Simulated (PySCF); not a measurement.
# Solver options tried on Zn2, part 2 of 2

PySCF 2.14.0; each run moves one setting of the base script, with the edits that it forces. Earlier steps stand in the parts before.

### Step 6. Second-order solver on

Variant 4 changes second-order solver: off → on.

input.py

```python
from pyscf import gto, dft

mol = gto.M(
    atom='Zn 0 0 0; Zn 0 0 2.261',
    basis='6-31g',
    charge=0,
    spin=0,
    symmetry=True,
    verbose=3,
)
mf = dft.UKS(mol, xc='pbe0')
mf = mf.newton()
mf.kernel()
mf.analyze()
print('orbital energies (hartree):', [e[max(0, n-3):n+3].round(4) for e, n in zip(mf.mo_energy, mol.nelec)])
```

Started as:

```
OMP_NUM_THREADS=1 python input.py
```

The program printed:

```text
converged SCF energy = -3557.56900885922  <S^2> = 2.0534685e-12  2S+1 = 1

WARN: Orbital degeneracy broken

TODO: total wave-function symmetry for Dooh
alpha occupancy for each irrep:    A1g E1gx E1gy  A1u E1uy E1ux E2gx E2gy E2uy E2ux
                                     8    3    3    8    3    3    0    0    0    0
beta  occupancy for each irrep:    A1g E1gx E1gy  A1u E1uy E1ux E2gx E2gy E2uy E2ux
                                     8    3    3    8    3    3    0    0    0    0
**** MO energy ****
alpha MO #1 (A1u #1), energy= -347.55098447425 occ= 1
alpha MO #2 (A1g #1), energy= -347.550965776616 occ= 1
alpha MO #3 (A1u #2), energy= -42.3106677255743 occ= 1
alpha MO #4 (A1g #2), energy= -42.3106342361314 occ= 1
alpha MO #5 (A1u #3), energy= -37.2567459974702 occ= 1
alpha MO #6 (A1g #3), energy= -37.2567418809024 occ= 1
alpha MO #7 (E1gx #1), energy= -37.2551332563731 occ= 1
alpha MO #8 (E1gy #1), energy= -37.2551332563731 occ= 1
alpha MO #9 (E1uy #1), energy= -37.2551262535448 occ= 1
alpha MO #10 (E1ux #1), energy= -37.2551262535448 occ= 1
alpha MO #11 (A1g #4), energy= -4.82887963726235 occ= 1
alpha MO #12 (A1u #4), energy= -4.82850781508276 occ= 1
alpha MO #13 (A1g #5), energy= -3.20778932102832 occ= 1
alpha MO #14 (A1u #5), energy= -3.2046870504796 occ= 1
alpha MO #15 (E1uy #2), energy= -3.20264991845484 occ= 1
alpha MO #16 (E1ux #2), energy= -3.20264991845483 occ= 1
alpha MO #17 (E1gx #2), energy= -3.20237925476421 occ= 1
alpha MO #18 (E1gy #2), energy= -3.20237925476421 occ= 1
alpha MO #19 (A1g #6), energy= -0.465996316070127 occ= 1
alpha MO #20 (E1uy #3), energy= -0.446957287446431 occ= 1
alpha MO #21 (E1ux #3), energy= -0.446957287446431 occ= 1
alpha MO #22 (E2gy #1), energy= -0.436503806785124 occ= 1
alpha MO #23 (E2gx #1), energy= -0.4365029594858 occ= 1
alpha MO #24 (E2uy #1), energy= -0.435047521901983 occ= 1
alpha MO #25 (E2ux #1), energy= -0.435046678208736 occ= 1
alpha MO #26 (E1gx #3), energy= -0.431553035962942 occ= 1
alpha MO #27 (E1gy #3), energy= -0.431553035962942 occ= 1
alpha MO #28 (A1u #6), energy= -0.42710515133865 occ= 1
alpha MO #29 (A1g #7), energy= -0.315217750780215 occ= 1
alpha MO #30 (A1u #7), energy= -0.174653202543034 occ= 1
alpha MO #31 (E1uy #4), energy= -0.0564507372723811 occ= 0
alpha MO #32 (E1ux #4), energy= -0.056450737272381 occ= 0
alpha MO #33 (A1g #8), energy= -0.0307565409021213 occ= 0
alpha MO #34 (E1gx #4), energy= 0.0302503422813045 occ= 0
alpha MO #35 (E1gy #4), energy= 0.0302503422813073 occ= 0
alpha MO #36 (A1u #8), energy= 0.0862590690243012 occ= 0
alpha MO #37 (A1g #9), energy= 0.123919179658616 occ= 0
alpha MO #38 (E1uy #5), energy= 0.186587112576102 occ= 0
alpha MO #39 (E1ux #5), energy= 0.186587112576104 occ= 0
alpha MO #40 (A1g #10), energy= 0.186789652562639 occ= 0
alpha MO #41 (A1u #9), energy= 0.223883943108481 occ= 0
alpha MO #42 (E1gx #5), energy= 0.258706264417094 occ= 0
alpha MO #43 (E1gy #5), energy= 0.2587062644171 occ= 0
alpha MO #44 (A1u #10), energy= 0.424823512427319 occ= 0
alpha MO #45 (A1g #11), energy= 1.98588953385593 occ= 0
alpha MO #46 (E1uy #6), energy= 2.0560977585425 occ= 0
alpha MO #47 (E1ux #6), energy= 2.05609775854249 occ= 0
alpha MO #48 (E2gx #2), energy= 2.10863340102991 occ= 0
alpha MO #49 (E2gy #2), energy= 2.10863488013262 occ= 0
alpha MO #50 (E2ux #2), energy= 2.12103646768355 occ= 0
alpha MO #51 (E2uy #2), energy= 2.12103795785546 occ= 0
alpha MO #52 (E1gx #6), energy= 2.18689751441174 occ= 0
alpha MO #53 (E1gy #6), energy= 2.18689751441175 occ= 0
alpha MO #54 (A1u #11), energy= 2.45075254879599 occ= 0
beta  MO #1 (A1u #1), energy= -347.550984473084 occ= 1
beta  MO #2 (A1g #1), energy= -347.550965775451 occ= 1
beta  MO #3 (A1u #2), energy= -42.3106677323756 occ= 1
beta  MO #4 (A1g #2), energy= -42.3106342429323 occ= 1
beta  MO #5 (A1u #3), energy= -37.2567459986436 occ= 1
beta  MO #6 (A1g #3), energy= -37.2567418820773 occ= 1
beta  MO #7 (E1gx #1), energy= -37.2551332648941 occ= 1
beta  MO #8 (E1gy #1), energy= -37.2551332648941 occ= 1
beta  MO #9 (E1uy #1), energy= -37.2551262620677 occ= 1
beta  MO #10 (E1ux #1), energy= -37.2551262620677 occ= 1
beta  MO #11 (A1g #4), energy= -4.8288796401625 occ= 1
beta  MO #12 (A1u #4), energy= -4.82850781792527 occ= 1
beta  MO #13 (A1g #5), energy= -3.20778931306286 occ= 1
beta  MO #14 (A1u #5), energy= -3.20468704224845 occ= 1
beta  MO #15 (E1uy #2), energy= -3.20264992807845 occ= 1
beta  MO #16 (E1ux #2), energy= -3.20264992807845 occ= 1
beta  MO #17 (E1gx #2), energy= -3.20237926440408 occ= 1
beta  MO #18 (E1gy #2), energy= -3.20237926440408 occ= 1
beta  MO #19 (A1g #6), energy= -0.465996313042651 occ= 1
beta  MO #20 (E1uy #3), energy= -0.446957291346333 occ= 1
beta  MO #21 (E1ux #3), energy= -0.446957291346333 occ= 1
beta  MO #22 (E2gy #1), energy= -0.436503816611587 occ= 1
beta  MO #23 (E2gx #1), energy= -0.436502969311997 occ= 1
beta  MO #24 (E2uy #1), energy= -0.435047531778619 occ= 1
beta  MO #25 (E2ux #1), energy= -0.43504668808511 occ= 1
beta  MO #26 (E1gx #3), energy= -0.43155304126721 occ= 1
beta  MO #27 (E1gy #3), energy= -0.43155304126721 occ= 1
beta  MO #28 (A1u #6), energy= -0.427105122359063 occ= 1
beta  MO #29 (A1g #7), energy= -0.315217741081741 occ= 1
beta  MO #30 (A1u #7), energy= -0.174653168970152 occ= 1
beta  MO #31 (E1uy #4), energy= -0.0564507438456567 occ= 0
beta  MO #32 (E1ux #4), energy= -0.0564507438456566 occ= 0
beta  MO #33 (A1g #8), energy= -0.0307565763335084 occ= 0
beta  MO #34 (E1gx #4), energy= 0.0302503453553414 occ= 0
beta  MO #35 (E1gy #4), energy= 0.0302503453553441 occ= 0
beta  MO #36 (A1u #8), energy= 0.0862590559853239 occ= 0
beta  MO #37 (A1g #9), energy= 0.123919173892828 occ= 0
beta  MO #38 (E1uy #5), energy= 0.186587112847659 occ= 0
beta  MO #39 (E1ux #5), energy= 0.186587112847661 occ= 0
beta  MO #40 (A1g #10), energy= 0.186789644360228 occ= 0
beta  MO #41 (A1u #9), energy= 0.223883947385299 occ= 0
beta  MO #42 (E1gx #5), energy= 0.258706283306537 occ= 0
beta  MO #43 (E1gy #5), energy= 0.258706283306543 occ= 0
beta  MO #44 (A1u #10), energy= 0.424823520101626 occ= 0
beta  MO #45 (A1g #11), energy= 1.98588954670614 occ= 0
beta  MO #46 (E1uy #6), energy= 2.05609776465561 occ= 0
beta  MO #47 (E1ux #6), energy= 2.0560977646556 occ= 0
beta  MO #48 (E2gx #2), energy= 2.10863341952885 occ= 0
beta  MO #49 (E2gy #2), energy= 2.10863489862811 occ= 0
beta  MO #50 (E2ux #2), energy= 2.12103648662418 occ= 0
beta  MO #51 (E2uy #2), energy= 2.12103797679268 occ= 0
beta  MO #52 (E1gx #6), energy= 2.18689752385324 occ= 0
beta  MO #53 (E1gy #6), energy= 2.18689752385325 occ= 0
beta  MO #54 (A1u #11), energy= 2.45075255817439 occ= 0
 ** Mulliken pop alpha/beta on meta-lowdin orthogonal AOs **
 ** Mulliken atomic charges   ( Nelec_alpha | Nelec_beta ) **
charge of  0Zn =     -0.00000  (    15.00000     15.00000 )
charge of  1Zn =     -0.00000  (    15.00000     15.00000 )
Dipole moment(X, Y, Z, Debye):  0.00000,  0.00000, -0.00000
orbital energies (hartree): [array([-0.4271, -0.3152, -0.1747, -0.0565, -0.0565, -0.0308]), array([-0.4271, -0.3152, -0.1747, -0.0565, -0.0565, -0.0308])]
```

Run time: 5.2 s. Hardware: 1 thread of Arm Neoverse V1, shared host.

Result: E(SCF) = -3557.569009 Eh (no change), μ = 0.00 D.

### Step 7. Damping 0.2

Variant 5 changes damping: none → 0.2.

input.py

```python
from pyscf import gto, dft

mol = gto.M(
    atom='Zn 0 0 0; Zn 0 0 2.261',
    basis='6-31g',
    charge=0,
    spin=0,
    symmetry=True,
    verbose=3,
)
mf = dft.UKS(mol, xc='pbe0')
mf.damp = 0.2
mf.diis_start_cycle = 8
mf.kernel()
mf.analyze()
print('orbital energies (hartree):', [e[max(0, n-3):n+3].round(4) for e, n in zip(mf.mo_energy, mol.nelec)])
```

Started as:

```
OMP_NUM_THREADS=1 python input.py
```

The program printed:

```text
converged SCF energy = -3557.56900885922  <S^2> = 1.9895197e-13  2S+1 = 1
TODO: total wave-function symmetry for Dooh
alpha occupancy for each irrep:    A1g E1gx E1gy  A1u E1uy E1ux E2gx E2gy E2uy E2ux
                                     8    3    3    8    3    3    0    0    0    0
beta  occupancy for each irrep:    A1g E1gx E1gy  A1u E1uy E1ux E2gx E2gy E2uy E2ux
                                     8    3    3    8    3    3    0    0    0    0
**** MO energy ****
alpha MO #1 (A1u #1), energy= -347.550982699162 occ= 1
alpha MO #2 (A1g #1), energy= -347.55096400153 occ= 1
alpha MO #3 (A1u #2), energy= -42.3106660669866 occ= 1
alpha MO #4 (A1g #2), energy= -42.3106325775308 occ= 1
alpha MO #5 (A1u #3), energy= -37.2567443300335 occ= 1
alpha MO #6 (A1g #3), energy= -37.256740213466 occ= 1
alpha MO #7 (E1gx #1), energy= -37.2551315628235 occ= 1
alpha MO #8 (E1gy #1), energy= -37.2551315628235 occ= 1
alpha MO #9 (E1uy #1), energy= -37.2551245600006 occ= 1
alpha MO #10 (E1ux #1), energy= -37.2551245600006 occ= 1
alpha MO #11 (A1g #4), energy= -4.82887865721986 occ= 1
alpha MO #12 (A1u #4), energy= -4.82850683492098 occ= 1
alpha MO #13 (A1g #5), energy= -3.20778837053155 occ= 1
alpha MO #14 (A1u #5), energy= -3.20468609818605 occ= 1
alpha MO #15 (E1uy #2), energy= -3.20264897323494 occ= 1
alpha MO #16 (E1ux #2), energy= -3.20264897323494 occ= 1
alpha MO #17 (E1gx #2), energy= -3.20237830925433 occ= 1
alpha MO #18 (E1gy #2), energy= -3.20237830925433 occ= 1
alpha MO #19 (A1g #6), energy= -0.46599551680776 occ= 1
alpha MO #20 (E1uy #3), energy= -0.446956455275822 occ= 1
alpha MO #21 (E1ux #3), energy= -0.446956455275822 occ= 1
alpha MO #22 (E2gx #1), energy= -0.436502133579089 occ= 1
alpha MO #23 (E2gy #1), energy= -0.436502133579089 occ= 1
alpha MO #24 (E2uy #1), energy= -0.435046694515758 occ= 1
alpha MO #25 (E2ux #1), energy= -0.435046694515758 occ= 1
alpha MO #26 (E1gx #3), energy= -0.431552196976732 occ= 1
alpha MO #27 (E1gy #3), energy= -0.431552196976732 occ= 1
alpha MO #28 (A1u #6), energy= -0.42710430244358 occ= 1
alpha MO #29 (A1g #7), energy= -0.315217521222168 occ= 1
alpha MO #30 (A1u #7), energy= -0.174653058443827 occ= 1
alpha MO #31 (E1uy #4), energy= -0.0564506501522759 occ= 0
alpha MO #32 (E1ux #4), energy= -0.0564506501522759 occ= 0
alpha MO #33 (A1g #8), energy= -0.030756462528611 occ= 0
alpha MO #34 (E1gx #4), energy= 0.0302504189461392 occ= 0
alpha MO #35 (E1gy #4), energy= 0.0302504189461392 occ= 0
alpha MO #36 (A1u #8), energy= 0.0862591218916342 occ= 0
alpha MO #37 (A1g #9), energy= 0.123919260432574 occ= 0
alpha MO #38 (E1uy #5), energy= 0.186587227694322 occ= 0
alpha MO #39 (E1ux #5), energy= 0.186587227694322 occ= 0
alpha MO #40 (A1g #10), energy= 0.186789766557058 occ= 0
alpha MO #41 (A1u #9), energy= 0.223884026307206 occ= 0
alpha MO #42 (E1gx #5), energy= 0.25870641120481 occ= 0
alpha MO #43 (E1gy #5), energy= 0.25870641120481 occ= 0
alpha MO #44 (A1u #10), energy= 0.424823739000966 occ= 0
alpha MO #45 (A1g #11), energy= 1.98589013862238 occ= 0
alpha MO #46 (E1uy #6), energy= 2.05609835177508 occ= 0
alpha MO #47 (E1ux #6), energy= 2.05609835177508 occ= 0
alpha MO #48 (E2gx #2), energy= 2.10863397779939 occ= 0
alpha MO #49 (E2gy #2), energy= 2.10863397779939 occ= 0
alpha MO #50 (E2uy #2), energy= 2.12103853403289 occ= 0
alpha MO #51 (E2ux #2), energy= 2.12103853403289 occ= 0
alpha MO #52 (E1gx #6), energy= 2.1868981051902 occ= 0
alpha MO #53 (E1gy #6), energy= 2.1868981051902 occ= 0
alpha MO #54 (A1u #11), energy= 2.45075314455664 occ= 0
beta  MO #1 (A1u #1), energy= -347.550982699841 occ= 1
beta  MO #2 (A1g #1), energy= -347.550964002208 occ= 1
beta  MO #3 (A1u #2), energy= -42.3106660666293 occ= 1
beta  MO #4 (A1g #2), energy= -42.310632577174 occ= 1
beta  MO #5 (A1u #3), energy= -37.2567443304719 occ= 1
beta  MO #6 (A1g #3), energy= -37.2567402139049 occ= 1
beta  MO #7 (E1gx #1), energy= -37.2551315622874 occ= 1
beta  MO #8 (E1gy #1), energy= -37.2551315622874 occ= 1
beta  MO #9 (E1uy #1), energy= -37.2551245594635 occ= 1
beta  MO #10 (E1ux #1), energy= -37.2551245594635 occ= 1
beta  MO #11 (A1g #4), energy= -4.82887865786865 occ= 1
beta  MO #12 (A1u #4), energy= -4.82850683554516 occ= 1
beta  MO #13 (A1g #5), energy= -3.20778837179841 occ= 1
beta  MO #14 (A1u #5), energy= -3.204686099326 occ= 1
beta  MO #15 (E1uy #2), energy= -3.20264897315489 occ= 1
beta  MO #16 (E1ux #2), energy= -3.20264897315489 occ= 1
beta  MO #17 (E1gx #2), energy= -3.20237830913754 occ= 1
beta  MO #18 (E1gy #2), energy= -3.20237830913754 occ= 1
beta  MO #19 (A1g #6), energy= -0.465995527799702 occ= 1
beta  MO #20 (E1uy #3), energy= -0.446956457805576 occ= 1
beta  MO #21 (E1ux #3), energy= -0.446956457805576 occ= 1
beta  MO #22 (E2gx #1), energy= -0.436502134366552 occ= 1
beta  MO #23 (E2gy #1), energy= -0.436502134366552 occ= 1
beta  MO #24 (E2uy #1), energy= -0.435046695197823 occ= 1
beta  MO #25 (E2ux #1), energy= -0.435046695197823 occ= 1
beta  MO #26 (E1gx #3), energy= -0.43155219392291 occ= 1
beta  MO #27 (E1gy #3), energy= -0.43155219392291 occ= 1
beta  MO #28 (A1u #6), energy= -0.427104307966171 occ= 1
beta  MO #29 (A1g #7), energy= -0.315217585399646 occ= 1
beta  MO #30 (A1u #7), energy= -0.174653013706862 occ= 1
beta  MO #31 (E1uy #4), energy= -0.0564506598116097 occ= 0
beta  MO #32 (E1ux #4), energy= -0.0564506598116097 occ= 0
beta  MO #33 (A1g #8), energy= -0.0307564391138191 occ= 0
beta  MO #34 (E1gx #4), energy= 0.0302504322511381 occ= 0
beta  MO #35 (E1gy #4), energy= 0.0302504322511381 occ= 0
beta  MO #36 (A1u #8), energy= 0.0862591441425931 occ= 0
beta  MO #37 (A1g #9), energy= 0.123919248781663 occ= 0
beta  MO #38 (E1uy #5), energy= 0.186587218367582 occ= 0
beta  MO #39 (E1ux #5), energy= 0.186587218367582 occ= 0
beta  MO #40 (A1g #10), energy= 0.186789782286082 occ= 0
beta  MO #41 (A1u #9), energy= 0.223884042051556 occ= 0
beta  MO #42 (E1gx #5), energy= 0.258706411044089 occ= 0
beta  MO #43 (E1gy #5), energy= 0.258706411044089 occ= 0
beta  MO #44 (A1u #10), energy= 0.42482372945084 occ= 0
beta  MO #45 (A1g #11), energy= 1.98589012848768 occ= 0
beta  MO #46 (E1uy #6), energy= 2.05609834634697 occ= 0
beta  MO #47 (E1ux #6), energy= 2.05609834634697 occ= 0
beta  MO #48 (E2gx #2), energy= 2.10863397205938 occ= 0
beta  MO #49 (E2gy #2), energy= 2.10863397205938 occ= 0
beta  MO #50 (E2uy #2), energy= 2.12103852869167 occ= 0
beta  MO #51 (E2ux #2), energy= 2.12103852869167 occ= 0
beta  MO #52 (E1gx #6), energy= 2.18689809809509 occ= 0
beta  MO #53 (E1gy #6), energy= 2.18689809809509 occ= 0
beta  MO #54 (A1u #11), energy= 2.45075313465997 occ= 0
 ** Mulliken pop alpha/beta on meta-lowdin orthogonal AOs **
 ** Mulliken atomic charges   ( Nelec_alpha | Nelec_beta ) **
charge of  0Zn =     -0.00000  (    15.00000     15.00000 )
charge of  1Zn =     -0.00000  (    15.00000     15.00000 )
Dipole moment(X, Y, Z, Debye):  0.00000,  0.00000, -0.00000
orbital energies (hartree): [array([-0.4271, -0.3152, -0.1747, -0.0565, -0.0565, -0.0308]), array([-0.4271, -0.3152, -0.1747, -0.0565, -0.0565, -0.0308])]
```

It took 5.1 s on 1 thread of Arm Neoverse V1, shared host.

Outcome: E(SCF) = -3557.569009 Eh (no change), μ = 0.00 D.

The script also starts DIIS later, which adds to the count of cycles.

### Step 8. All runs together

This closing draws on all 2 parts.

```tsv
run	E(SCF) (hartree)	from base (eV)	gap (eV)
base	-3557.569009	0	3.22
point-group symmetry off	-3557.569009	0.0000	3.22
damping 0.8	-3557.569009	0.0000	3.22
smearing width 0.2 hartree (poor choice)	-3555.904609	not comparable	n/a
second-order solver on	-3557.569009	0.0000	3.22
damping 0.2	-3557.569009	0.0000	3.22
```

Wall time on 1 thread of Arm Neoverse V1, shared host, start-up included: base 4.2 s; point-group symmetry off 4.1 s; damping 0.8 5.7 s; smearing width 0.2 hartree (poor choice) 9.1 s; second-order solver on 5.2 s; damping 0.2 5.1 s.

What this shows: With point-group symmetry off or damping 0.8 or second-order solver on or damping 0.2 the SCF ends at the base energy. Rows marked «poor choice» come from settings spoiled on purpose.
